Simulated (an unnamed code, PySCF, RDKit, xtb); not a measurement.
**SnSiNH3Cl: a search for the lowest isomer**

Given the formula SnSiNH3Cl (odd number of electrons) and nothing else, which arrangement of the atoms is the most stable in the gas at 600 K, and what are its properties?

Plan: many cheap relaxations first (GFN2-xTB), then density-functional screening, relaxation at PBE0-D3(BJ)/def2-SVP, vibrations and a final energy. The numbers are computed, not measured.

6 further runs of the same task are left out: 1 that didn't finish, 5 set aside as unsound or not needed.

### 1 Drawing up candidates

A program enumerates the bonding patterns with one Lewis structure each (two rings at most, one unusual centre or charged pair), with their diastereomers. O–O, O–halogen and N–halogen bonds and N–N–N chains are not drawn. That gives 55 candidates.

c089 N=[Si][SnH2][Cl]; c102 Cl[Si@@H-]1=[Sn][NH2+]1; c161 Cl[Si]1[NH][SnH2]1; c166 Cl[SiH2][N]=[SnH]; c169 [NH2]/[SnH]=[Si]\Cl; c209 Cl[SiH][NH][SnH]; c224 N/[SiH]=[Sn]/[Cl]; c232 [Cl][Sn]1[NH][SiH2]1; c245 Cl/[Si]=[N]\[SnH3]; c247 [SiH]=[N][SnH2][Cl]; c251 [NH3+][Sn-](#[Si])[Cl]; c259 [NH3+]/[Sn-]=[Si]\Cl; c301 [NH2]/[SnH]=[Si]/Cl; c309 [N]=[SnH][SiH2]Cl; c336 Cl[Si][NH][SnH2]; c354 [SiH][NH][SnH][Cl]; c400 [SiH3]/[N]=[Sn]\[Cl]; c415 [N]=[Sn]([SiH3])[Cl]; c421 [Cl][Sn@@H-]1=[Si][NH2+]1; c463 N=[Si](Cl)[SnH2]; c482 N[Si](Cl)=[SnH]; c488 [N]=[Si@H-](Cl)[SnH2+]; c515 [NH][SiH2][Sn][Cl]; c530 [NH2]/[Sn]=[SiH]/Cl; c549 Cl/[Si]=[N]/[SnH3]; c572 [N]=[Si](Cl)[SnH3]; c582 Cl[Si]1[NH2+][SnH-]1; c595 [NH3+]/[Si-]=[Sn]\[Cl]; c609 [Cl][Sn@@H]1[NH][SiH]1; c630 N/[Si]=[SnH]\[Cl]; c642 [N]=[Sn@H-]([SiH2+])[Cl]; c660 [N]=[SiH][SnH2][Cl]; c661 N/[SiH]=[Sn]\[Cl]; c667 [NH3+]/[Si-]=[Sn]/[Cl]; c674 [NH]=[SnH][SiH]Cl; c680 [Cl][Sn-]1[NH2+][SiH]1; c686 [SiH2][NH][Sn][Cl]; c697 N/[Si]=[SnH]/[Cl]; c711 Cl/[SiH]=[N]\[SnH2]; c721 [NH][SnH2][Si]Cl; and 15 more.

Candidates are built by distance geometry, with a force field where one applies, in up to four conformers (letters a to d). 8 starts with atoms placed at random are added, to find patterns that the rules miss.

### 2 Search with GFN2-xTB

All 133 starts are relaxed the same way. One of them, c767b (enumerated, embedded by distance geometry and UFF), in full:

The input, start.xyz:

```xyz
7
c767b
Cl     1.213380    -2.814998     3.759779
N     -1.102162     0.904987     2.620500
Si    -0.417349     0.014572     1.520384
Sn     1.693539    -1.306188     2.047254
H     -1.970314     1.468527     2.436719
H     -0.969568    -0.051279     0.118862
H      2.179022    -2.162457     0.608204
```

On the command line:

```
$ xtb start.xyz --gfn 2 --opt --uhf 1
```

Standard output (excerpt; [...] marks lines left out):

```text
* xtb version 6.7.1
[...]
          :  # basis functions                  37          :
[...]
          :  # electrons                        23          :
[...]
          :  Hamiltonian                  GFN2-xTB          :
[...]
          :  net charge                          0          :
          :  unpaired electrons                  1          :
[...]
   *** convergence criteria satisfied after 20 iterations ***
[...]
   *** GEOMETRY OPTIMIZATION CONVERGED AFTER 47 ITERATIONS ***
[...]
   *** convergence criteria satisfied after 3 iterations ***
[...]
         ::                     SUMMARY                     ::
         :::::::::::::::::::::::::::::::::::::::::::::::::::::
         :: total energy             -12.872028485867 Eh    ::
         :: gradient norm              0.000948666707 Eh/a0 ::
         :: HOMO-LUMO gap              2.204366519909 eV    ::
         ::.................................................::
         :: SCC energy               -12.937879023043 Eh    ::
         :: -> isotropic ES            0.026738918129 Eh    ::
         :: -> anisotropic ES         -0.000035254455 Eh    ::
         :: -> anisotropic XC         -0.014646158478 Eh    ::
         :: -> dispersion             -0.006941501787 Eh    ::
         :: repulsion energy           0.065850537176 Eh    ::
         :: add. restraining           0.000000000000 Eh    ::
         :: total charge               0.000000000000 e     ::
         :::::::::::::::::::::::::::::::::::::::::::::::::::::
[...]
        12        1.0000           -0.3439323              -9.3589 (HOMO)
        13                         -0.2629234              -7.1545 (LUMO)
[...]
          | TOTAL ENERGY              -12.872028485867 Eh   |
          | GRADIENT NORM               0.000948666707 Eh/α |
          | HOMO-LUMO GAP               2.204366519909 eV   |
           -------------------------------------------------
[...]
```

### 3 What the search left

133 of the 133 relaxations converged; 63 ended on a minimum already found. 70 distinct structures remain, the lowest 22 here:

| label | start | SMILES after | spin | energy (kcal/mol) | note |
| --- | --- | --- | --- | --- | --- |
| c661a | drawn | [NH2][SiH][Sn][Cl] ‡ | doublet | 0.0 |  |
| c224b | drawn | [NH2][SiH][Sn][Cl] ‡ | doublet | 0.1 |  |
| c052 | random | N[Si][SnH][Cl] | doublet | 3.3 |  |
| c515a | drawn | [Cl][Sn]1[NH][SiH2]1 | doublet | 4.5 | bonds changed |
| c984 | random | [NH]1[SiH2][Cl]->[Sn]1 | doublet | 5.5 |  |
| c421b | drawn | N[Si][SnH][Cl] | doublet | 5.5 | bonds changed |
| c686c | drawn | [SiH2][NH][Sn][Cl] | doublet | 5.6 |  |
| c482a | drawn | N[Si](Cl)=[SnH] | doublet | 5.8 |  |
| c482b | drawn | N[Si](Cl)=[SnH] | doublet | 6.0 |  |
| c736a | drawn | [SiH2][NH][Sn][Cl] | doublet | 6.3 | bonds changed |
| c521 | random | [SiH2][NH][Sn][Cl] | doublet | 6.5 |  |
| c686b | drawn | [SiH2][NH][Sn][Cl] | doublet | 6.6 |  |
| c686a | drawn | [SiH2][NH][Sn][Cl] | doublet | 6.9 |  |
| c630a | drawn | [NH2][Si][SnH][Cl] ‡ | doublet | 8.4 |  |
| c901b | drawn | [Cl][Sn]1[NH2][SiH]1 ‡ | doublet | 8.9 | bonds changed |
| c680a | drawn | [Cl][Sn]1[NH2][SiH]1 ‡ | doublet | 9.2 |  |
| c354a | drawn | [SiH2][NH][Sn][Cl] | doublet | 9.8 | bonds changed |
| c354c | drawn | [SiH2][NH][Sn][Cl] | doublet | 9.8 | bonds changed |
| c697b | drawn | [NH2][Si][SnH][Cl] ‡ | doublet | 10.3 |  |
| c209a | drawn | [NH]1[SiH][Cl][SnH]1 ‡ | doublet | 14.7 | bonds changed |
| c960a | drawn | [SiH3]/[N]=[Sn]/[Cl] | doublet | 15.5 |  |
| c736b | drawn | N=[SiH][SnH][Cl] | doublet | 16.2 | bonds changed |

‡ marks the bonded skeleton alone, with all bonds drawn single: no Lewis structure was assigned that passes a check against the bond lengths.

GFN2-xTB has no spin polarisation, so it can't rank spin states and is rough for open shells.

### 4 Second filter: single points

A choice of the minima (the low ones first, few conformers of a pattern, up to a cap) and the lowest that fell apart get a single point at r2SCAN-D4/def2-SVP on the tight-binding geometry, and one at HF/STO-3G for comparison. Within 25 kcal/mol but not screened, among others: c521, c686b, c686a, c354a, c354c, c736b, c582a, c835a, c767a, c330 and 8 more. The first, c661a:

The input, input.yaml:

```yaml
crystal:
  periodic: [false, false, false]
  atoms:
    - {symbol: Cl, position_ang: [1.846555, -0.217421, 1.338457]}
    - {symbol: "N", position_ang: [-1.659618, 0.410532, 0.515374]}
    - {symbol: Si, position_ang: [-1.246944, -1.021429, -0.326055]}
    - {symbol: Sn, position_ang: [1.093668, -1.970621, -0.141532]}
    - {symbol: H, position_ang: [-2.547702, 0.880816, 0.506708]}
    - {symbol: H, position_ang: [-0.980742, 0.884852, 1.084628]}
    - {symbol: H, position_ang: [-2.567328, -1.247569, -0.951475]}
basis:
  gaussian: {orbitals: def2-SVP}
magnetization: {spin_polarized: true, initial_magnetization: 1}
hamiltonian: {xc: r2scan, dispersion: d4}
scf: {lower_state_search: off}
output: {orbitals: {seedname: orbitals}}
```

On the command line:

```
$ dft run input.yaml --threads 2 --pin off --max-ram 4350MiB --events-out events.jsonl --progress --plain --runs-dir runs
```

Standard output (excerpt; [...] marks lines left out):

```text
Warning: RAYON_NUM_THREADS=2 ignored (pool sized by the plan → 2); use --threads N
Functional definition: r2SCAN
  name "r2SCAN"
[...]
1028 factors; their error is unknown
[...]
mean field -27764.22541095 eV, -1020.3164645847 hartree, gradient 3.7e-6 eV, S^2 0.754960; 0 other end points of the search recorded, 0 dependent functions left out
reference -27764.22542310 eV, -1020.3164650310 hartree; 32, 31 occupied and 59, 60 virtual orbitals, 1028 factors
Total energy: -27764.27575360 eV, -1020.3183146427 hartree
Checks for a lower state left out: stability, starts, cluster_reference, orbital_swaps, neighbouring_geometries, increment
```

It took 3.3 s on 2 threads of AMD EPYC 7R43 (Zen 3), shared host.

Relative energies in kcal/mol, each column from its lowest structure that stays in one piece:

| label | SMILES | spin | GFN2-xTB | HF/STO-3G | r2SCAN-D4/def2-SVP |
| --- | --- | --- | --- | --- | --- |
| c661a | [NH2][SiH][Sn][Cl] ‡ | doublet | 0.0 | 18.5 | 0.0 |
| c224b | [NH2][SiH][Sn][Cl] ‡ | doublet | 0.1 | 18.5 | 2.3 |
| c984 | [NH]1[SiH2][Cl]->[Sn]1 | doublet | 5.5 | 19.4 | 4.1 |
| c482a | N[Si](Cl)=[SnH] | doublet | 5.8 | 38.2 | 5.3 |
| c482b | N[Si](Cl)=[SnH] | doublet | 6.0 | 38.5 | 5.5 |
| c901b | [Cl][Sn]1[NH2][SiH]1 ‡ | doublet | 8.9 | 11.5 | 7.5 |
| c686c | [SiH2][NH][Sn][Cl] | doublet | 5.6 | 11.6 | 7.6 |
| c736a | [SiH2][NH][Sn][Cl] | doublet | 6.3 | 12.8 | 8.7 |
| c680a | [Cl][Sn]1[NH2][SiH]1 ‡ | doublet | 9.2 | 13.9 | 8.9 |
| c515a | [Cl][Sn]1[NH][SiH2]1 | doublet | 4.5 | 34.6 | 14.6 |
| c052 | N[Si][SnH][Cl] | doublet | 3.3 | 39.5 | 21.4 |
| c209a | [NH]1[SiH][Cl][SnH]1 ‡ | doublet | 14.7 | 36.9 | 27.4 |
| c960a | [SiH3]/[N]=[Sn]/[Cl] | doublet | 15.5 | 0.0 | 29.0 |
| c421b | N[Si][SnH][Cl] | doublet | 5.5 | 55.4 | 29.7 |
| c251a | N.[Si][Sn][Cl] | doublet | 36.6 | 62.1 | 41.3 |
| c697b | [NH2][Si][SnH][Cl] ‡ | doublet | 10.3 | 74.1 | 44.6 |
| c630a | [NH2][Si][SnH][Cl] ‡ | doublet | 8.4 | 101.0 | 54.9 |

‡ marks the bonded skeleton alone, with all bonds drawn single: no Lewis structure was assigned that passes a check against the bond lengths.

Measured from c661a, GFN2-xTB misplaces c630a by 47 kcal/mol against r2SCAN-D4/def2-SVP, so minima dropped on its energies alone could hide the lowest isomer.

### 5 A second chance for lost patterns

Some ordinary bonding patterns rearranged or fell apart under GFN2-xTB. Their starts are relaxed at r2SCAN-D4/def2-SVP instead (label ending in r). The first, c247ar:

The input, input.yaml:

```yaml
crystal:
  periodic: [false, false, false]
  atoms:
    - symbol: Cl
      position_ang: [-0.204481, 0.534388, -1.406981]
    - symbol: "N"
      position_ang: [-1.193235, -1.571340, 1.275621]
    - symbol: Si
      position_ang: [-2.714393, -1.200026, 1.344230]
    - symbol: Sn
      position_ang: [-0.153571, -1.613175, -0.499764]
    - symbol: H
      position_ang: [-3.449657, -0.758534, 0.047956]
    - symbol: H
      position_ang: [1.475505, -2.145107, -0.185679]
    - symbol: H
      position_ang: [-0.959997, -2.764923, -1.577958]
basis:
  gaussian:
    orbitals: def2-SVP
magnetization:
  spin_polarized: true
  initial_magnetization: 1
hamiltonian:
  xc: r2scan
  dispersion: d4
relax:
  f_tol: 0.01
output: {orbitals: {seedname: orbitals}}
```

On the command line:

```
$ dft run input.yaml --threads 2 --pin off --max-ram 4350MiB --events-out events.jsonl --progress --plain --runs-dir runs
```

Standard output (excerpt; [...] marks lines left out):

```text
Warning: RAYON_NUM_THREADS=2 ignored (pool sized by the plan → 2); use --threads N
[...]
[... 2 set-up lines as earlier in the session ...]
[...]
1028 factors; their error is unknown
[...]
mean field -27761.28382289 eV, -1020.2083632173 hartree, gradient 5.7e-5 eV, S^2 0.759810; 0 other end points of the search recorded, 0 dependent functions left out
[...]
reference -27761.28383618 eV, -1020.2083637058 hartree; 32, 31 occupied and 59, 60 virtual orbitals, 1028 factors
[...]
Atom 2 at    -2.840617    -0.481756     0.837665 Å, force    -0.001144     0.002124     0.000102 eV/Å
Atom 3 at    -0.051246    -1.762595    -0.691491 Å, force    -0.000475     0.000850     0.000958 eV/Å
Atom 4 at    -3.931939    -1.052869     1.743293 Å, force     0.000368    -0.000521     0.000051 eV/Å
Atom 5 at     1.250679    -2.154113     0.340959 Å, force    -0.000271     0.000007    -0.000166 eV/Å
Atom 6 at    -0.335726    -2.835052    -1.988768 Å, force    -0.000106    -0.000131    -0.000151 eV/Å
Dipole moment:    -0.210330    -0.262307     0.220792 e Å
```

Wall time 3.8 min (2 threads of AMD EPYC 7R43 (Zen 3), shared host).

Energies at r2SCAN-D4/def2-SVP after that relaxation, from the lowest structure of the screen (which was not relaxed at this level):

| label | SMILES | spin | energy (kcal/mol) |
| --- | --- | --- | --- |
| c247ar | [SiH]=[N][SnH2][Cl] | doublet | 56.7 |
| c609ar | [Cl][Sn@@H]1[NH][SiH]1 | doublet | 42.4 |
| c901ar | [NH2][Sn]([SiH])[Cl] ‡ | doublet | 35.6 |
| c926ar | [NH]=[Sn]([SiH2])[Cl] | doublet | 70.3 |

‡ marks the bonded skeleton alone, with all bonds drawn single: no Lewis structure was assigned that passes a check against the bond lengths.

### 6 Third filter: density-functional geometries

6 candidates are relaxed at PBE0-D3(BJ)/def2-SVP (chosen among the lowest in one piece). The first, c661a:

The input, input.yaml:

```yaml
crystal:
  periodic: [false, false, false]
  atoms:
    - {symbol: Cl, position_ang: [1.846555, -0.217421, 1.338457]}
    - {symbol: N, position_ang: [-1.659618, 0.410532, 0.515374]}
    - {symbol: Si, position_ang: [-1.246944, -1.021429, -0.326055]}
    - {symbol: Sn, position_ang: [1.093668, -1.970621, -0.141532]}
    - {symbol: H, position_ang: [-2.547702, 0.880816, 0.506708]}
    - {symbol: H, position_ang: [-0.980742, 0.884852, 1.084628]}
    - {symbol: H, position_ang: [-2.567328, -1.247569, -0.951475]}
basis:
  gaussian:
    orbitals: def2-SVP
relax:
  f_tol: 0.003
hamiltonian:
  xc: pbe0
  dispersion: d3bj
magnetization:
  spin_polarized: true
  initial_magnetization: 1
```

On the command line:

```
$ dft run input.yaml --threads 2 --pin off --max-ram 4350MiB --events-out events.jsonl --progress --plain --runs-dir runs
```

Standard output (excerpt; [...] marks lines left out):

```text
Warning: RAYON_NUM_THREADS=2 ignored (pool sized by the plan → 2); use --threads N
[...]
Functional definition: PBE0
  name "PBE0"
[...]
1041 factors; integrals over basis functions are off by at most 3.1e-4 eV
[...]
mean field -27755.30425143 eV, -1019.9886180192 hartree, gradient 2.6e-5 eV, S^2 0.753218; 0 other end points of the search recorded, 0 dependent functions left out
[...]
Atom 2 at    -1.267314    -0.995223    -0.315228 Å, force     0.000232    -0.000447     0.000178 eV/Å
Atom 3 at     1.107756    -2.026106    -0.171447 Å, force    -0.000565     0.000221    -0.000102 eV/Å
Atom 4 at    -2.472544     0.933025     0.578733 Å, force    -0.000221     0.000022    -0.000075 eV/Å
Atom 5 at    -0.841670     0.836610     1.097614 Å, force     0.000120    -0.000106    -0.000214 eV/Å
Atom 6 at    -2.545374    -1.354120    -1.020368 Å, force     0.000074     0.000330    -0.000032 eV/Å
Dipole moment:    -0.631631    -0.024299    -0.243388 e Å
```

Wall time 52 s (2 threads of AMD EPYC 7R43 (Zen 3), shared host).

Energy change by step (eV): 0.0000, -0.1257, -0.1624, -0.1676, -0.1698, -0.1695, -0.1705, -0.1709, -0.1710, -0.1710, -0.1710.

After the run. Bond lengths: N2–Si3 1.696 Å, Cl1–Sn4 2.468 Å, Si3–Sn4 2.593 Å, N2–H5 1.012 Å, N2–H6 1.019 Å, Si3–H7 1.503 Å. Angles: N2–Si3–Sn4 118.9°, Cl1–Sn4–Si3 83.6°, N2–Si3–H7 105.9°, Sn4–Si3–H7 135.2°, Si3–N2–H5 127.0°, Si3–N2–H6 117.9°, H5–N2–H6 115.1°.

### 7 Ranking at PBE0-D3(BJ)/def2-SVP

| label | spin | r2SCAN-D4/def2-SVP (kcal/mol) | PBE0-D3(BJ)/def2-SVP, relaxed (kcal/mol) | time | note |
| --- | --- | --- | --- | --- | --- |
| c984 | doublet | 4.1 | 0.0 | 2.7 min | rearranged to Cl[SiH2][NH][Sn] |
| c661a | doublet | 0.0 | 4.2 | 52 s |  |
| c224b | doublet | 2.3 | 7.5 | 56 s |  |
| c482a | doublet | 5.3 | 10.8 | 69 s |  |
| c482b | doublet | 5.5 | 10.8 | 54 s | same minimum as c482a |
| c901b | doublet | 7.5 | 11.5 | 58 s |  |

c984: Bond lengths: Cl1–Si3 2.083 Å, N2–Si3 1.724 Å, N2–Sn4 2.072 Å, N2–H5 1.020 Å, Si3–H6 1.491 Å, Si3–H7 1.487 Å. Angles: Cl1–Si3–N2 112.3°, Si3–N2–Sn4 127.3°, Cl1–Si3–H6 105.5°, Cl1–Si3–H7 107.3°, N2–Si3–H6 112.0°, N2–Si3–H7 107.9°, Si3–N2–H5 116.0°, Sn4–N2–H5 116.5°, H6–Si3–H7 111.8°.

c661a: Bond lengths: N2–Si3 1.696 Å, Cl1–Sn4 2.468 Å, Si3–Sn4 2.593 Å, N2–H5 1.012 Å, N2–H6 1.019 Å, Si3–H7 1.503 Å. Angles: N2–Si3–Sn4 118.9°, Cl1–Sn4–Si3 83.6°, N2–Si3–H7 105.9°, Sn4–Si3–H7 135.2°, Si3–N2–H5 127.0°, Si3–N2–H6 117.9°, H5–N2–H6 115.1°.

c224b: Bond lengths: N2–Si3 1.711 Å, Cl1–Sn4 2.443 Å, Si3–Sn4 2.588 Å, N2–H5 1.014 Å, N2–H6 1.013 Å, Si3–H7 1.499 Å. Angles: N2–Si3–Sn4 129.1°, Cl1–Sn4–Si3 83.5°, N2–Si3–H7 104.3°, Sn4–Si3–H7 126.6°, Si3–N2–H5 124.0°, Si3–N2–H6 123.5°, H5–N2–H6 112.5°.

c482a: Bond lengths: Cl1–Si3 2.079 Å, N2–Si3 1.700 Å, Si3–Sn4 2.564 Å, N2–H5 1.015 Å, N2–H6 1.014 Å, Sn4–H7 1.801 Å. Angles: Cl1–Si3–N2 103.1°, Cl1–Si3–Sn4 128.8°, N2–Si3–Sn4 128.2°, Si3–N2–H5 124.7°, Si3–N2–H6 121.1°, Si3–Sn4–H7 76.7°, H5–N2–H6 114.3°.

### 8 Vibrations and thermal terms

The lowest few in one piece go on as finalists (c482a, c901b drop out). Harmonic vibrations at PBE0-D3(BJ)/def2-SVP test each finalist and give the zero-point energy and the thermal terms. The first, c984:

The input, input.yaml:

```yaml
crystal:
  periodic: [false, false, false]
  atoms:
    - {symbol: Cl, position_ang: [-1.041143, -0.525126, -1.949521]}
    - {symbol: N, position_ang: [0.259998, -0.217488, 0.921701]}
    - {symbol: Si, position_ang: [-0.081570, 0.654136, -0.525698]}
    - {symbol: Sn, position_ang: [2.075190, -1.033943, 1.496042]}
    - {symbol: H, position_ang: [-0.539923, -0.423160, 1.519426]}
    - {symbol: H, position_ang: [-0.995174, 1.806382, -0.280494]}
    - {symbol: H, position_ang: [1.212850, 1.092199, -1.112786]}
basis:
  gaussian:
    orbitals: def2-SVP
magnetization:
  spin_polarized: true
  initial_magnetization: 1
hamiltonian:
  xc: pbe0
  dispersion: d3bj
scf:
  lower_state_search: "off"
phonons: {}
```

On the command line:

```
$ dft run input.yaml --threads 2 --pin off --max-ram 4350MiB --events-out events.jsonl --progress --plain --runs-dir runs
```

Standard output (excerpt; [...] marks lines left out):

```text
Warning: RAYON_NUM_THREADS=2 ignored (pool sized by the plan → 2); use --threads N
[... 2 set-up lines as earlier in the session ...]
[...]
1046 factors; integrals over basis functions are off by at most 3.0e-4 eV
[...]
mean field -27755.66576509 eV, -1020.0019034012 hartree, gradient 4.8e-6 eV, S^2 0.754169; 0 other end points of the search recorded, 0 dependent functions left out
[...]
Atom 5 at    -0.995174     1.806382    -0.280494 Å, force    -0.000132     0.000034    -0.000138 eV/Å
Atom 6 at     1.212850     1.092199    -1.112786 Å, force    -0.000019    -0.000072    -0.000270 eV/Å
Dipole moment:     0.174761     0.010678     0.450782 e Å
Vibrations: 36.53 141.73 215.98 426.64 485.74 544.03 634.63 764.61 885.88 898.32 935.52 1080.84 2243.47 2266.95 3588.51 cm⁻¹, zero-point energy 0.939141 eV
Checks for a lower state left out: stability, starts, cluster_reference, orbital_swaps, neighbouring_geometries, increment
```

Run time: 2.2 min. Hardware: 2 threads of AMD EPYC 7R43 (Zen 3), shared host.

### 9 Zero-point energy and free-energy terms

At 600 K and 1 atm, ideal gas, rigid rotor and harmonic oscillator:

| label | SMILES | spin | point group | lowest mode (cm⁻¹) | zero-point (kcal/mol) | G − E (kcal/mol) |
| --- | --- | --- | --- | --- | --- | --- |
| c984 | Cl[SiH2][NH][Sn] | doublet | C1 | 37 | 21.7 | -28.8 |
| c661a | [NH2][SiH][Sn][Cl] ‡ | doublet | Cs | 95 | 22.6 | -27.7 |
| c224b | [NH2][SiH][Sn][Cl] ‡ | doublet | Cs | 74 | 22.4 | -29.1 |

Chiral structures get −RT ln 2 for their mirror image.

‡ marks the bonded skeleton alone, with all bonds drawn single: no Lewis structure was assigned that passes a check against the bond lengths.

### 10 Last filter: a higher level

Each finalist gets a single point at CCSD(T)/def2-SVP + MP2/def2-TZVPP - MP2/def2-SVP.

c984, CCSD(T)/def2-SVP:

The input, input.yaml:

```yaml
basis:
  gaussian:
    orbitals: def2-SVP
crystal:
  periodic: [false, false, false]
  atoms:
    - symbol: Cl
      position_ang: [-1.041143, -0.525126, -1.949521]
    - symbol: N
      position_ang: [0.259998, -0.217488, 0.921701]
    - symbol: Si
      position_ang: [-0.081570, 0.654136, -0.525698]
    - symbol: Sn
      position_ang: [2.075190, -1.033943, 1.496042]
    - symbol: H
      position_ang: [-0.539923, -0.423160, 1.519426]
    - symbol: H
      position_ang: [-0.995174, 1.806382, -0.280494]
    - symbol: H
      position_ang: [1.212850, 1.092199, -1.112786]
magnetization:
  spin_polarized: true
  initial_magnetization: 1
correlation:
  method: ccsd_t
  frozen_orbitals: {H: 0, "N": 1, Cl: 5, Sn: 4, Si: 5}
scf:
  omitted_lower_state_checks: [cluster_reference]
```

On the command line:

```
$ dft run input.yaml --threads 2 --pin off --max-ram 4350MiB --events-out events.jsonl --progress --plain --runs-dir runs
```

Standard output (excerpt; [...] marks lines left out):

```text
Warning: RAYON_NUM_THREADS=2 ignored (pool sized by the plan → 2); use --threads N
Functional definition: HF
  name "HF"
[...]
963 factors; integrals over basis functions are off by at most 1.1e-3 eV
[...]
mean field -27695.25843367 eV, -1017.7819749169 hartree, gradient 2.2e-6 eV, S^2 0.763683; 4 other end points of the search recorded, 0 dependent functions left out
15 core orbitals not correlated: weight in the atoms' cores, before any rotation towards them, 1.000 or more for the frozen orbitals, at most 0.000 for the correlated occupied ones
reference -27695.25843367 eV, -1017.7819749169 hartree; 17, 16 occupied and 59, 60 virtual orbitals, 963 factors
second order -12.83084081 eV of doubles, -0.00000000 eV of singles
cycle   1  -13.50364878 eV  change   -6.7e-1 eV  update   1.0e-1
[...]
cycle  10  -14.02126047 eV  change    2.2e-5 eV  update   4.0e-5
perturbative correction -0.40861722 eV, -0.0150164058 hartree
Total energy: -27709.68831135 eV, -1018.3122631409 hartree
Checks for a lower state left out: cluster_reference
```

Run time: 23 s. Hardware: 2 threads of AMD EPYC 7R43 (Zen 3), shared host; peak memory 0.66 GiB.

(Part 1 of 2 ends here.)
